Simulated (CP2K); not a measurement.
**CHCuO2 (SMILES [O+]#[C-]->[Cu][OH]), step by step**

Aim: a geometry optimisation (singlet CHCuO2, GFN1-xTB), then energy and forces (doublet [CHCuO2]−, GFN1-xTB), then a geometry optimisation (doublet [CHCuO2]−, GFN1-xTB), then energy and gradient (singlet CHCuO2, GFN1-xTB) of CHCuO2. 

The results are computed with CP2K 2026.2.

### 1 Starting point

The species is CHCuO2 (5 atoms), meant as a singlet with charge 0. SMILES: `[O+]#[C-]->[Cu][OH]`. Geometry: a GFN2-xTB relaxation, a rough one for these elements and not checked as a minimum. This is one conformer, not always the lowest. The run starts from this shape.

Bond lengths: Cu1–C2 1.719 Å, C2–O3 1.139 Å, Cu1–O4 1.663 Å, O4–H5 0.952 Å. Angles: Cu1–C2–O3 179.6°, C2–Cu1–O4 178.6°, Cu1–O4–H5 128.5°.

### 2 A geometry optimisation at GFN1-xTB (run 1)

molecule.pdb reads:

```
HETATM    1 Cu   MOL A   1      -0.045   0.119  -0.133  1.00  0.00          CU
HETATM    2 C    MOL A   1      -0.078   0.173   1.585  1.00  0.00           C
HETATM    3 O    MOL A   1      -0.095   0.202   2.724  1.00  0.00           O
HETATM    4 O    MOL A   1      -0.027   0.104  -1.796  1.00  0.00           O
HETATM    5 H    MOL A   1       0.245  -0.597  -2.380  1.00  0.00           H
END
```

mol.inp reads:

```
&GLOBAL
  PROJECT mol
  RUN_TYPE GEO_OPT
  PRINT_LEVEL LOW
&END GLOBAL

&FORCE_EVAL
  METHOD Quickstep
  &DFT
    &QS
      METHOD XTB
      EPS_DEFAULT 1.0E-10
      &XTB
        GFN_TYPE 1
        CHECK_ATOMIC_CHARGES F
      &END XTB
    &END QS
    &POISSON
      PERIODIC NONE
      POISSON_SOLVER ANALYTIC
    &END POISSON
    &SCF
      SCF_GUESS ATOMIC
      EPS_SCF 1.0E-07
      MAX_SCF 100
      ADDED_MOS 8
      &DIAGONALIZATION
        ALGORITHM STANDARD
      &END DIAGONALIZATION
      &MIXING
        METHOD DIRECT_P_MIXING
        ALPHA 0.4
      &END MIXING
      &SMEAR ON
        METHOD FERMI_DIRAC
        ELECTRONIC_TEMPERATURE [K] 300
      &END SMEAR
    &END SCF
    &PRINT
      &MOMENTS
        PERIODIC F
        REFERENCE COM
        MAX_MOMENT 1
      &END MOMENTS
      &MULLIKEN OFF
      &END MULLIKEN
      &HIRSHFELD OFF
      &END HIRSHFELD
    &END PRINT
  &END DFT
  &SUBSYS
    &CELL
      ABC 12.3 12.8 17.1
      PERIODIC NONE
    &END CELL
    &TOPOLOGY
      COORD_FILE_NAME molecule.pdb
      COORD_FILE_FORMAT PDB
      CONN_FILE_FORMAT OFF
      &CENTER_COORDINATES
      &END CENTER_COORDINATES
    &END TOPOLOGY
  &END SUBSYS
&END FORCE_EVAL

&MOTION
  &GEO_OPT
    OPTIMIZER BFGS
    MAX_ITER 100
    MAX_FORCE 4.5E-04
    RMS_FORCE 3.0E-04
  &END GEO_OPT
  &PRINT
    &TRAJECTORY
      &EACH
        GEO_OPT 1
      &END EACH
    &END TRAJECTORY
    &FORCES ON
      &EACH
        GEO_OPT 1
      &END EACH
    &END FORCES
    &RESTART OFF
    &END RESTART
    &RESTART_HISTORY OFF
    &END RESTART_HISTORY
  &END PRINT
&END MOTION
```

Run with:

```sh
$ OMP_NUM_THREADS=1 cp2k.psmp mol.inp > mol.out
```

Log:

```text
CP2K| version string:                                       CP2K version 2026.2
 CP2K| Input file name                                                   mol.inp

 GLOBAL| Basis set file name                                           BASIS_SET
 GLOBAL| Potential file name                                           POTENTIAL
 GLOBAL| Coordinate file name                                       molecule.pdb
 GLOBAL| Method name                                                        CP2K
 GLOBAL| Project name                                                        mol
 GLOBAL| Run type                                                        GEO_OPT
 GLOBAL| FFT library                                                       FFTW3
 GLOBAL| Diagonalization library                                       ScaLAPACK
 GLOBAL| Global print level                                                  LOW
 GLOBAL| Total number of message passing processes                             1
 GLOBAL| Number of threads for this process                                    1
 GLOBAL| CPU model name                                                  UNKNOWN

 TOTAL NUMBERS AND MAXIMUM NUMBERS

  Total number of            - Atomic kinds:                                   4
                             - Atoms:                                          5
                             - Shell sets:                                    11
                             - Shells:                                        11
                             - Primitive Cartesian functions:                 70
                             - Cartesian basis functions:                     24
                             - Spherical basis functions:                     23

  Maximum angular momentum of the orbital basis functions:                     2

 SCF PARAMETERS         Density guess:                                    ATOMIC
                        --------------------------------------------------------
                        max_scf:                                             100
                        max_scf_history:                                       0
                        max_diis:                                              4
                        --------------------------------------------------------
                        eps_scf:                                        1.00E-07
                        eps_scf_history:                                0.00E+00
                        eps_diis:                                       1.00E-01
                        eps_eigval:                                     1.00E-05
                        --------------------------------------------------------
                        level_shift [a.u.]:                             0.000000
                        added MOs                                         8    0
                        --------------------------------------------------------
                        Mixing method:                           DIRECT_P_MIXING
                        --------------------------------------------------------
                        Smear method:                                FERMI_DIRAC
                        Electronic temperature [K]:                        300.0
                        Electronic temperature [a.u.]:                  9.50E-04
                        Accuracy threshold:                             1.00E-10
                        --------------------------------------------------------
                        No outer SCF

 BFGS| Use rational function optimization for step estimation:                NO
 BFGS| Use model Hessian for initial guess:                                  YES
 BFGS| Restart Hessian:                                                       NO
 BFGS| Trust radius:                                                       0.472

 *******************************************************************************
 ***                     STARTING GEOMETRY OPTIMIZATION                      ***
 ***                                   BFGS                                  ***
 *******************************************************************************

 Extrapolation method: initial_guess

 Number of electrons:                                                         28
 Number of occupied orbitals:                                                 14
 Number of molecular orbitals:                                                22

 Number of orbital functions:                                                 23
 Number of independent orbital functions:                                     23

 SCF WAVEFUNCTION OPTIMIZATION

  Step     Update method      Time    Convergence         Total energy    Change
  ------------------------------------------------------------------------------
     1 P_Mix/Diag. 0.40E+00    0.0     1.78277912       -16.1783942383 -1.62E+01
     2 P_Mix/Diag. 0.40E+00    0.0     1.37042367       -15.4825496690  6.96E-01
     3 P_Mix/Diag. 0.40E+00    0.0     1.25677529       -15.2874731960  1.95E-01
[... 5 lines of this table left out ...]
     9 P_Mix/Diag. 0.40E+00    0.0     0.05638670       -16.4292575722 -4.38E-02
    10 DIIS/Diag.  0.61E-02    0.0     0.03369722       -16.4555797817 -2.63E-02
[... 18 lines left out ...]
  Total energy:                                               -16.49510222741472
[... 51 lines left out ...]
  Electronic energy:                                            0.08251767336985
[... 20 lines left out ...]
 OPT| Total energy [hartree]                                      -16.4994325640
[... 57 lines left out ...]
  Repulsive potential energy:                                   0.10077034735485
[... 14 lines left out ...]
 TB_DIPOLE| Derivative [a.u.]       0.00000000       0.00000000       0.00000000
[... 62 lines left out ...]
  Core Hamiltonian energy:                                    -16.69459786767877
[... 14 lines left out ...]
 TB_DIPOLE| Moment [Debye]          0.17912637      -0.48062324       0.26123077
[... 61 lines left out ...]
  *** SCF run converged in     9 steps ***
[... 15 lines left out ...]
 TB_DIPOLE| Moment [a.u.]           0.05582016      -0.15028954       0.10109179
[... 50 lines left out ...]
  Step     Update method      Time    Convergence         Total energy    Change
[... 26 lines left out ...]
 TB_DIPOLE| Ref. Point [Bohr]      11.38541618      12.70519096      16.32902817
[... 32 lines left out ...]
 OPT| RMS gradient is converged                                               NO
[... 44 lines left out ...]
 TB_DIPOLE| Dipole type                                             non-periodic
[... 32 lines left out ...]
 OPT| Convergence limit for RMS gradient                            0.0003000000
[... 44 lines left out ...]
  Total energy (extrapolated to T->0):                        -16.50606197021211
[... 31 lines left out ...]
 OPT| Maximum gradient is converged                                           NO
[... 45 lines left out ...]
  Total energy:                                               -16.50618975506248
[... 31 lines left out ...]
 OPT| Convergence limit for maximum gradient                        0.0004500000
[... 43 lines left out ...]
  Fermi energy:                                                -0.34708665762905
[... 30 lines left out ...]
 OPT| RMS step size is converged                                              NO
[... 46 lines left out ...]
  Electronic entropic energy:                                  -0.00000000000000
[... 30 lines left out ...]
 OPT| Convergence limit for RMS step size                           0.0015000000
[... 43 lines left out ...]
  Dispersion energy:                                           -0.00100541962711
[... 29 lines left out ...]
 OPT| Maximum step size is converged                                          NO
[... 47 lines left out ...]
  DFTB3 3rd order energy:                                       0.00161758562385
[... 29 lines left out ...]
 OPT| Convergence limit for maximum step size                       0.0030000000
[... 49 lines left out ...]
  Electronic energy:                                            0.08104269316731
[... 20 lines left out ...]
 OPT| Total energy [hartree]                                      -16.5065468036
[... 55 lines left out ...]
  Repulsive potential energy:                                   0.11003662305871
[... 14 lines left out ...]
 TB_DIPOLE| Derivative [a.u.]       0.00000000       0.00000000       0.00000000
[... 62 lines left out ...]
  Core Hamiltonian energy:                                    -16.69718031819538
[... 14 lines left out ...]
 TB_DIPOLE| Moment [Debye]         -0.00450972       0.01293362      -0.21640915
[... 62 lines left out ...]
  *** SCF run converged in    10 steps ***
[... 15 lines left out ...]
 TB_DIPOLE| Moment [a.u.]          -0.00376496       0.01034744      -0.07583754
[... 50 lines left out ...]
  Step     Update method      Time    Convergence         Total energy    Change
[... 25 lines left out ...]
 TB_DIPOLE| Ref. Point [Bohr]      11.44620293      12.54744211      16.35763553
[... 32 lines left out ...]
 OPT| RMS gradient is converged                                              YES
[... 42 lines left out ...]
 TB_DIPOLE| Dipole type                                             non-periodic
[... 32 lines left out ...]
 OPT| Convergence limit for RMS gradient                            0.0003000000
[... 43 lines left out ...]
  Total energy (extrapolated to T->0):                        -16.50663897669134
[... 1 line left out ...]
 TB_DIPOLE| Dipole type                                             non-periodic
 TB_DIPOLE| Ref. Point [Bohr]      11.44913106      12.53963546      16.35898442
 TB_DIPOLE| Moment [a.u.]           0.00378721      -0.00889186      -0.07063715
 TB_DIPOLE| Moment [Debye]          0.00962612      -0.02260085      -0.17954172
 TB_DIPOLE| Derivative [a.u.]       0.00000000       0.00000000       0.00000000

 ENERGY| Total FORCE_EVAL ( QS ) energy [hartree]            -16.506638976691310

 OPT| **************************************************************************
 OPT| Step number                                                             19
 OPT| Optimization method                                                   BFGS
 OPT| Total energy [hartree]                                      -16.5066389767
 OPT| Effective energy change [hartree]                            -0.0000002536
 OPT| Predicted energy change [hartree]                            -0.0000001783
 OPT| Scaling factor                                                0.0000000000
 OPT| Step size                                                     0.0029558328
 OPT| Trust radius                                                  0.4724315332
 OPT| Decrease in energy                                                     YES
 OPT| Used time [s]                                                        0.023
 OPT|
 OPT| Maximum step size                                             0.0029558328
 OPT| Convergence limit for maximum step size                       0.0030000000
 OPT| Maximum step size is converged                                         YES
 OPT|
 OPT| RMS step size                                                 0.0012835250
 OPT| Convergence limit for RMS step size                           0.0015000000
 OPT| RMS step size is converged                                             YES
 OPT|
 OPT| Maximum gradient                                              0.0002965131
 OPT| Convergence limit for maximum gradient                        0.0004500000
 OPT| Maximum gradient is converged                                          YES
 OPT|
 OPT| RMS gradient                                                  0.0001018328
 OPT| Convergence limit for RMS gradient                            0.0003000000
 OPT| RMS gradient is converged                                              YES
 OPT| **************************************************************************
 OPT| Estimated peak process memory after this step [MiB]                    152

 *******************************************************************************
 ***                    GEOMETRY OPTIMIZATION COMPLETED                      ***
 *******************************************************************************

 write_final_structure: Optimization converged, writing XYZ file gladly:
  mol-FINAL-1_19.xyz

 write_final_structure: Optimization converged, writing CIF file gladly:
  mol-FINAL-1_19.cif

 write_final_structure: Done!

                    Reevaluating energy at the minimum

 Extrapolation method: ASPC

 Number of electrons:                                                         28
 Number of occupied orbitals:                                                 14
 Number of molecular orbitals:                                                22

 Number of orbital functions:                                                 23
 Number of independent orbital functions:                                     23

 SCF WAVEFUNCTION OPTIMIZATION

  Step     Update method      Time    Convergence         Total energy    Change
  ------------------------------------------------------------------------------
     1 P_Mix/Diag. 0.40E+00    0.0     0.00296116       -16.5066299250 -1.65E+01
     2 P_Mix/Diag. 0.40E+00    0.0     0.00177264       -16.5066335456 -3.62E-06
     3 DIIS/Diag.  0.77E-05    0.0     0.00106477       -16.5066357180 -2.17E-06
     4 DIIS/Diag.  0.10E-05    0.0     0.00000151       -16.5066389767 -3.26E-06
     5 DIIS/Diag.  0.99E-06    0.0     0.00000077       -16.5066389767  0.00E+00
     6 DIIS/Diag.  0.31E-07    0.0     0.00000001       -16.5066389767 -9.88E-13

  *** SCF run converged in     6 steps ***

  Core Hamiltonian energy:                                    -16.69892717919386
  Repulsive potential energy:                                   0.11061248150281
  Electronic energy:                                            0.08105443345049
  DFTB3 3rd order energy:                                       0.00162528272661
  Dispersion energy:                                           -0.00100399517740
  Correction for halogen bonding:                               0.00000000000000
  Electronic entropic energy:                                  -0.00000000000000
  Fermi energy:                                                -0.34815891695836

  Total energy:                                               -16.50663897669136
  Total energy (extrapolated to T->0):                        -16.50663897669136

 TB_DIPOLE| Dipole type                                             non-periodic
 TB_DIPOLE| Ref. Point [Bohr]      11.44913106      12.53963546      16.35898442
 TB_DIPOLE| Moment [a.u.]           0.00378707      -0.00889155      -0.07063493
 TB_DIPOLE| Moment [Debye]          0.00962578      -0.02260007      -0.17953607
 TB_DIPOLE| Derivative [a.u.]       0.00000000       0.00000000       0.00000000

 ENERGY| Total FORCE_EVAL ( QS ) energy [hartree]            -16.506638976691356

 MEMORY| Estimated peak process memory [MiB]                                 152

 -------------------------------------------------------------------------------
 -                                                                             -
 -                                T I M I N G                                  -
 -                                                                             -
 -------------------------------------------------------------------------------
 SUBROUTINE                       CALLS  ASD         SELF TIME        TOTAL TIME
                                MAXIMUM       AVERAGE  MAXIMUM  AVERAGE  MAXIMUM
 CP2K                                 1  1.0    0.005    0.005    0.591    0.591
 cp_geo_opt                           1  2.0    0.000    0.000    0.477    0.477
 geoopt_bfgs                          1  3.0    0.004    0.004    0.477    0.477
 cp_eval_at                          21  4.0    0.003    0.003    0.461    0.461
 qs_forces                           20  5.0    0.002    0.002    0.442    0.442
 qs_energies                         21  6.0    0.001    0.001    0.433    0.433
 scf_env_do_scf                      21  7.0    0.001    0.001    0.311    0.311
 scf_env_do_scf_inner_loop          193  8.0    0.011    0.011    0.309    0.309
 qs_scf_new_mos                     193  9.0    0.002    0.002    0.255    0.255
 cp_dbcsr_plus_fm_fm_t              234 10.8    0.003    0.003    0.169    0.169
 calculate_dm_sparse                214 10.0    0.001    0.001    0.156    0.156
 dbcsr_multiply_generic             324 12.0    0.010    0.010    0.153    0.153
 qs_init_subsys                       1  2.0    0.003    0.003    0.107    0.107
 qs_dispersion_pairpot_init           1  3.0    0.094    0.094    0.094    0.094
 init_scf_run                        21  7.0    0.000    0.000    0.079    0.079
 -------------------------------------------------------------------------------

 -------------------------------------------------------------------------------
```

Run time: 0.97 s. Hardware: 1 thread of Arm Neoverse N1, shared host; peak memory 0.15 GiB.

The path in brief:

```
step  energy from the first frame kept (eV)  largest force (eV/Å)
   1                                 0.0000                0.9991
   2                                -0.0869                1.8044
   3                                -0.1175                0.4703
   4                                -0.1297                0.4046
   5                                -0.1541                0.6234
   6                                -0.1666                0.6327
   7                                -0.1804                0.4267
   8                                -0.1839                0.3452
   9                                -0.1845                0.5210
  10                                -0.1869                0.1390
  11                                -0.1879                0.0945
  12                                -0.1910                0.9083
  13                                -0.1936                0.1158
  14                                -0.1947                0.0769
  15                                -0.1954                0.3452
  16                                -0.1959                0.0868
  17                                -0.1960                0.0307
  18                                -0.1961                0.0219
  19                                -0.1961                0.0153
  20                                -0.1961                0.0153
```

After the run. Bond lengths: Cu1–C2 1.789 Å, C2–O3 1.139 Å, Cu1–O4 1.704 Å, O4–H5 0.950 Å. Angles: Cu1–C2–O3 179.9°, C2–Cu1–O4 180.0°, Cu1–O4–H5 180.0°.

(Continued in part 2 of 2.)
